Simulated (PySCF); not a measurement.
# Mn···H3P+: magnetic exchange

What do calculations give for the magnetic exchange of Mn···H3P+?

Computed with PySCF 2.14.0 and routines of our own; the level stands in each step. Atoms count from 0.

### 1 The starting structure

5 atoms, charge 1, high-spin multiplicity 7; geometry from: GFN2-xTB fragments, placed rigidly.

The system (radical pair): Mn···H3P+. The radical centres are 3.32 Å apart, edge to face; the spin sites are atom 0 (5 unpaired) and atoms 1, 2, 3, 4 (1 unpaired).

### 2 Magnetic exchange: CASSCF and SC-NEVPT2/def2-TZVP (6,6)

The job: settings as JSON, then the geometry in Å.

```
{"job": {"kind": "cas", "basis": "def2-TZVP", "active": "magnetic", "zfs": false}, "charge": 1, "high_spin_multiplicity": 7, "spin_sites": [[[0], 5], [[1, 2, 3, 4], 1]]}
Mn    -0.207000     0.000200    -2.656800
P     -0.207000     0.000200     0.664200
H      0.138000     0.729600     1.792500
H      0.138000     0.611800    -0.532200
H      0.138000    -1.341700     0.732300
```

Method: CASSCF and SC-NEVPT2/def2-TZVP spin states, gas phase.

Launch:

```bash
> OMP_NUM_THREADS=1 python exch_run.py task.json out
```

This one command runs all jobs of the session in turn.

What it wrote:

```text
start orbitals: natural orbitals of the high-spin HF determinant (not converged)
active space: 6 electrons in 6 orbitals, 18 closed; orbitals optimised for multiplicities 7 5
macro   0  E = -1491.8898961682  dE =  0.000e+00  |g| = 3.315e-01
macro   1  E = -1491.9089872149  dE = -1.909e-02  |g| = 1.493e-01
macro   2  E = -1491.9107029300  dE = -1.716e-03  |g| = 8.528e-02
macro   3  E = -1491.9112601239  dE = -5.572e-04  |g| = 2.804e-02
macro   4  E = -1491.9114201673  dE = -1.600e-04  |g| = 1.473e-02
macro   5  E = -1491.9115097876  dE = -8.962e-05  |g| = 1.096e-02
macro   6  E = -1491.9115549206  dE = -4.513e-05  |g| = 7.169e-03
macro   7  E = -1491.9115975067  dE = -4.259e-05  |g| = 7.272e-03
macro   8  E = -1491.9116659057  dE = -6.840e-05  |g| = 1.246e-02
macro   9  E = -1491.9120704547  dE = -4.045e-04  |g| = 5.046e-02
macro  10  E = -1491.9137718548  dE = -1.701e-03  |g| = 1.122e-01
macro  11  E = -1491.9200249422  dE = -6.253e-03  |g| = 2.964e-01
macro  12  E = -1491.9424637444  dE = -2.244e-02  |g| = 2.025e-01
macro  13  E = -1491.9996883449  dE = -5.722e-02  |g| = 3.682e-01
macro  14  E = -1492.0168765335  dE = -1.719e-02  |g| = 3.855e-01
macro  15  E = -1492.0452039748  dE = -2.833e-02  |g| = 1.195e-01
macro  16  E = -1492.0504648041  dE = -5.261e-03  |g| = 4.336e-02
macro  17  E = -1492.0507724138  dE = -3.076e-04  |g| = 2.489e-02
macro  18  E = -1492.0508587026  dE = -8.629e-05  |g| = 7.705e-03
macro  19  E = -1492.0508751965  dE = -1.649e-05  |g| = 3.477e-03
macro  20  E = -1492.0508797690  dE = -4.573e-06  |g| = 1.519e-03
macro  21  E = -1492.0508803726  dE = -6.037e-07  |g| = 7.052e-04
macro  22  E = -1492.0508805933  dE = -2.207e-07  |g| = 3.509e-04
macro  23  E = -1492.0508806350  dE = -4.168e-08  |g| = 1.875e-04
CASSCF converged, mean energy = -1492.0508806350
2S+1 = 7  root 0  E(CAS) = -1492.07378954  E(NEVPT2) = -1492.53965790  occupations 1.000 1.000 1.000 1.000 1.000 1.000
2S+1 = 5  root 0  E(CAS) = -1492.02797173  E(NEVPT2) = -1492.49657973  occupations 1.063 1.000 1.000 1.000 1.000 0.937
```

Run time: 5.5 s. Hardware: 1 thread of Intel Xeon 6975P-C, shared host; peak memory 0.25 GiB.

J and the spin gap of this run are not to be taken as properties: the high-spin state holds 5.99 and 0.01 unpaired electrons on sites meant for 5 and 1.

Mulliken spin populations of the high-spin state:

| atom | value (e) |
| --- | --- |
| Mn0 | 5.99 |
| P1 | 0.01 |
| H2 | 0.00 |
| H3 | -0.01 |
| H4 | 0.00 |

### 3 Magnetic exchange: HF/def2-TZVP

The job: settings as JSON, then the geometry in Å.

```
{"job": {"kind": "bs", "xc": "HF", "basis": "def2-TZVP", "rks": false}, "charge": 1, "high_spin_multiplicity": 7, "spin_sites": [[[0], 5], [[1, 2, 3, 4], 1]]}
Mn    -0.207000     0.000200    -2.656800
P     -0.207000     0.000200     0.664200
H      0.138000     0.729600     1.792500
H      0.138000     0.611800    -0.532200
H      0.138000    -1.341700     0.732300
```

Method: HF/def2-TZVP high-spin and broken-symmetry single points, gas phase.

What it wrote:

```text
high-spin state, multiplicity 7
final grid: 41296 points
cycle   1  E = -1481.7035501928  dE =  8.634e+00  |g| = 3.529e+00  |ddm| = 1.349e+01
cycle   2  E = -1457.4226466747  dE =  2.428e+01  |g| = 8.713e+00  |ddm| = 1.461e+01
cycle   3  E = -1476.7129033313  dE = -1.929e+01  |g| = 5.910e+00  |ddm| = 3.794e+00
cycle   4  E = -1480.9029274116  dE = -4.190e+00  |g| = 4.874e+00  |ddm| = 1.190e+00
cycle   5  E = -1483.2107258264  dE = -2.308e+00  |g| = 4.171e+00  |ddm| = 7.946e-01
cycle   6  E = -1485.0703939553  dE = -1.860e+00  |g| = 3.630e+00  |ddm| = 6.626e-01
cycle   7  E = -1486.8405520970  dE = -1.770e+00  |g| = 3.319e+00  |ddm| = 4.849e-01
cycle   8  E = -1487.7826708563  dE = -9.421e-01  |g| = 2.685e+00  |ddm| = 5.487e-01
cycle   9  E = -1491.7798102096  dE = -3.997e+00  |g| = 5.791e-01  |ddm| = 1.227e+00
cycle  10  E = -1491.8744507838  dE = -9.464e-02  |g| = 1.788e-01  |ddm| = 3.418e-01
[... 15 cycles left out ...]
cycle  26  E = -1491.8980729611  dE = -3.054e-04  |g| = 2.611e-02  |ddm| = 2.735e-01
cycle  27  E = -1491.8990264537  dE = -9.535e-04  |g| = 2.787e-02  |ddm| = 5.734e-02
cycle  28  E = -1491.8976059966  dE =  1.420e-03  |g| = 3.652e-02  |ddm| = 7.543e-02
cycle  29  E = -1491.8967559396  dE =  8.501e-04  |g| = 3.739e-02  |ddm| = 6.790e-02
cycle  30  E = -1491.8964682626  dE =  2.877e-04  |g| = 2.416e-02  |ddm| = 1.589e-01
cycle  31  E = -1491.9009085816  dE = -4.440e-03  |g| = 3.242e-02  |ddm| = 2.400e-01
cycle  32  E = -1491.8970866316  dE =  3.822e-03  |g| = 2.652e-02  |ddm| = 2.145e-01
cycle  33  E = -1491.8964895270  dE =  5.971e-04  |g| = 2.662e-02  |ddm| = 7.495e-02
cycle  34  E = -1491.8958221678  dE =  6.674e-04  |g| = 3.049e-02  |ddm| = 5.913e-02
cycle  35  E = -1491.8964720379  dE = -6.499e-04  |g| = 2.841e-02  |ddm| = 9.869e-02
SCF not converged, last energy = -1491.8964720379
restart with level shift 0.3
final grid: 41296 points
cycle   1  E = -1491.8970170626  dE = -5.450e-04  |g| = 1.912e-02  |ddm| = 3.379e-02
cycle   2  E = -1491.8973797507  dE = -3.627e-04  |g| = 1.491e-02  |ddm| = 2.330e-02
cycle   3  E = -1491.8976484132  dE = -2.687e-04  |g| = 1.094e-02  |ddm| = 1.707e-02
cycle   4  E = -1491.8983508715  dE = -7.025e-04  |g| = 1.008e-02  |ddm| = 4.370e-02
cycle   5  E = -1491.8987924311  dE = -4.416e-04  |g| = 1.100e-02  |ddm| = 2.658e-02
cycle   6  E = -1491.8980373014  dE =  7.551e-04  |g| = 1.790e-02  |ddm| = 4.293e-02
cycle   7  E = -1491.8974634039  dE =  5.739e-04  |g| = 1.913e-02  |ddm| = 3.622e-02
cycle   8  E = -1491.8975109241  dE = -4.752e-05  |g| = 1.797e-02  |ddm| = 1.002e-02
cycle   9  E = -1491.8975068153  dE =  4.109e-06  |g| = 1.789e-02  |ddm| = 6.786e-03
cycle  10  E = -1491.8974172443  dE =  8.957e-05  |g| = 1.837e-02  |ddm| = 7.416e-03
...
cycle  60  E = -1491.8957690376  dE =  7.140e-05  |g| = 5.319e-03  |ddm| = 1.563e-02
cycle  61  E = -1491.8956608178  dE =  1.082e-04  |g| = 5.653e-03  |ddm| = 2.492e-02
cycle  62  E = -1491.8956291196  dE =  3.170e-05  |g| = 4.858e-03  |ddm| = 1.103e-02
cycle  63  E = -1491.8956078508  dE =  2.127e-05  |g| = 4.630e-03  |ddm| = 1.001e-02
cycle  64  E = -1491.8955789284  dE =  2.892e-05  |g| = 4.809e-03  |ddm| = 1.560e-02
cycle  65  E = -1491.8955431289  dE =  3.580e-05  |g| = 4.804e-03  |ddm| = 6.550e-03
cycle  66  E = -1491.8955394120  dE =  3.717e-06  |g| = 4.767e-03  |ddm| = 1.445e-02
cycle  67  E = -1491.8955475266  dE = -8.115e-06  |g| = 4.611e-03  |ddm| = 8.074e-03
cycle  68  E = -1491.8955031242  dE =  4.440e-05  |g| = 5.521e-03  |ddm| = 3.013e-02
cycle  69  E = -1491.8954625857  dE =  4.054e-05  |g| = 4.859e-03  |ddm| = 1.339e-02
cycle  70  E = -1491.8954286609  dE =  3.392e-05  |g| = 4.099e-03  |ddm| = 1.191e-02
SCF not converged, last energy = -1491.8954286609

broken-symmetry state, M_S = 2, start: spins of the second site flipped
final grid: 41296 points
cycle   1  E = -1491.8903706202  dE = -7.789e-03  |g| = 3.001e-02  |ddm| = 9.708e-02
cycle   2  E = -1491.8915374636  dE = -1.167e-03  |g| = 1.444e-02  |ddm| = 5.027e-02
cycle   3  E = -1491.8920810398  dE = -5.436e-04  |g| = 8.694e-03  |ddm| = 4.981e-02
cycle   4  E = -1491.8923181656  dE = -2.371e-04  |g| = 6.622e-03  |ddm| = 3.214e-02
cycle   5  E = -1491.8926491794  dE = -3.310e-04  |g| = 6.173e-03  |ddm| = 4.381e-02
cycle   6  E = -1491.8926308357  dE =  1.834e-05  |g| = 6.135e-03  |ddm| = 2.185e-03
cycle   7  E = -1491.8921607942  dE =  4.700e-04  |g| = 4.610e-03  |ddm| = 7.553e-02
cycle   8  E = -1491.8920821634  dE =  7.863e-05  |g| = 3.324e-03  |ddm| = 4.027e-02
cycle   9  E = -1491.8921170816  dE = -3.492e-05  |g| = 2.709e-03  |ddm| = 2.991e-02
cycle  10  E = -1491.8921667971  dE = -4.972e-05  |g| = 2.685e-03  |ddm| = 1.451e-02
[... 15 cycles left out ...]
cycle  26  E = -1491.8922976475  dE =  3.210e-06  |g| = 1.749e-03  |ddm| = 9.749e-04
cycle  27  E = -1491.8922966301  dE =  1.017e-06  |g| = 1.724e-03  |ddm| = 2.260e-03
cycle  28  E = -1491.8923000215  dE = -3.391e-06  |g| = 1.726e-03  |ddm| = 1.188e-03
cycle  29  E = -1491.8923022101  dE = -2.189e-06  |g| = 1.726e-03  |ddm| = 6.102e-04
cycle  30  E = -1491.8922857765  dE =  1.643e-05  |g| = 1.719e-03  |ddm| = 4.686e-03
cycle  31  E = -1491.8922412462  dE =  4.453e-05  |g| = 1.694e-03  |ddm| = 1.373e-02
cycle  32  E = -1491.8921217462  dE =  1.195e-04  |g| = 1.709e-03  |ddm| = 4.073e-02
cycle  33  E = -1491.8921150181  dE =  6.728e-06  |g| = 1.654e-03  |ddm| = 2.496e-03
cycle  34  E = -1491.8918516947  dE =  2.633e-04  |g| = 4.936e-03  |ddm| = 1.029e-01
cycle  35  E = -1491.8918927418  dE = -4.105e-05  |g| = 4.265e-03  |ddm| = 1.460e-02
SCF not converged, last energy = -1491.8918927418
restart with level shift 0.3
final grid: 41296 points
cycle   1  E = -1491.8892719413  dE = -6.690e-03  |g| = 3.837e-02  |ddm| = 6.526e-02
cycle   2  E = -1491.8907680822  dE = -1.496e-03  |g| = 2.041e-02  |ddm| = 3.710e-02
cycle   3  E = -1491.8915110686  dE = -7.430e-04  |g| = 1.197e-02  |ddm| = 3.402e-02
cycle   4  E = -1491.8918353800  dE = -3.243e-04  |g| = 8.322e-03  |ddm| = 2.676e-02
cycle   5  E = -1491.8920345639  dE = -1.992e-04  |g| = 5.568e-03  |ddm| = 2.373e-02
cycle   6  E = -1491.8921944367  dE = -1.599e-04  |g| = 4.458e-03  |ddm| = 2.512e-02
cycle   7  E = -1491.8922879339  dE = -9.350e-05  |g| = 4.260e-03  |ddm| = 1.682e-02
cycle   8  E = -1491.8923662771  dE = -7.834e-05  |g| = 4.302e-03  |ddm| = 1.397e-02
cycle   9  E = -1491.8923779166  dE = -1.164e-05  |g| = 4.543e-03  |ddm| = 4.341e-03
cycle  10  E = -1491.8923908326  dE = -1.292e-05  |g| = 4.617e-03  |ddm| = 2.664e-03
...
cycle  60  E = -1491.8920767061  dE =  6.521e-06  |g| = 2.161e-03  |ddm| = 1.564e-03
cycle  61  E = -1491.8920785064  dE = -1.800e-06  |g| = 2.081e-03  |ddm| = 1.098e-03
cycle  62  E = -1491.8920712252  dE =  7.281e-06  |g| = 2.111e-03  |ddm| = 3.027e-03
cycle  63  E = -1491.8920664186  dE =  4.807e-06  |g| = 2.074e-03  |ddm| = 1.870e-03
cycle  64  E = -1491.8920566276  dE =  9.791e-06  |g| = 2.102e-03  |ddm| = 4.778e-03
cycle  65  E = -1491.8920562296  dE =  3.980e-07  |g| = 2.004e-03  |ddm| = 2.448e-03
cycle  66  E = -1491.8920564103  dE = -1.807e-07  |g| = 1.990e-03  |ddm| = 2.884e-03
cycle  67  E = -1491.8920571416  dE = -7.314e-07  |g| = 1.973e-03  |ddm| = 1.457e-03
cycle  68  E = -1491.8920607280  dE = -3.586e-06  |g| = 1.951e-03  |ddm| = 1.036e-03
cycle  69  E = -1491.8920624601  dE = -1.732e-06  |g| = 1.959e-03  |ddm| = 6.177e-04
cycle  70  E = -1491.8920631795  dE = -7.195e-07  |g| = 1.966e-03  |ddm| = 7.927e-04
SCF not converged, last energy = -1491.8920631795

<S^2> high spin = 12.0272, broken symmetry = 7.0258
E(HS) - E(BS) = -738.64 cm-1
J_noodleman = 147.73 cm-1
J_unprojected = 123.11 cm-1
J_yamaguchi = 147.69 cm-1
```

Run time: 4.4 s. Hardware: 1 thread of Intel Xeon 6975P-C, shared host; peak memory 0.26 GiB.

Diagnosis: the SCF of the high-spin and the broken-symmetry state did not converge, so J is no result here.

(Continued in part 2 of 2.)
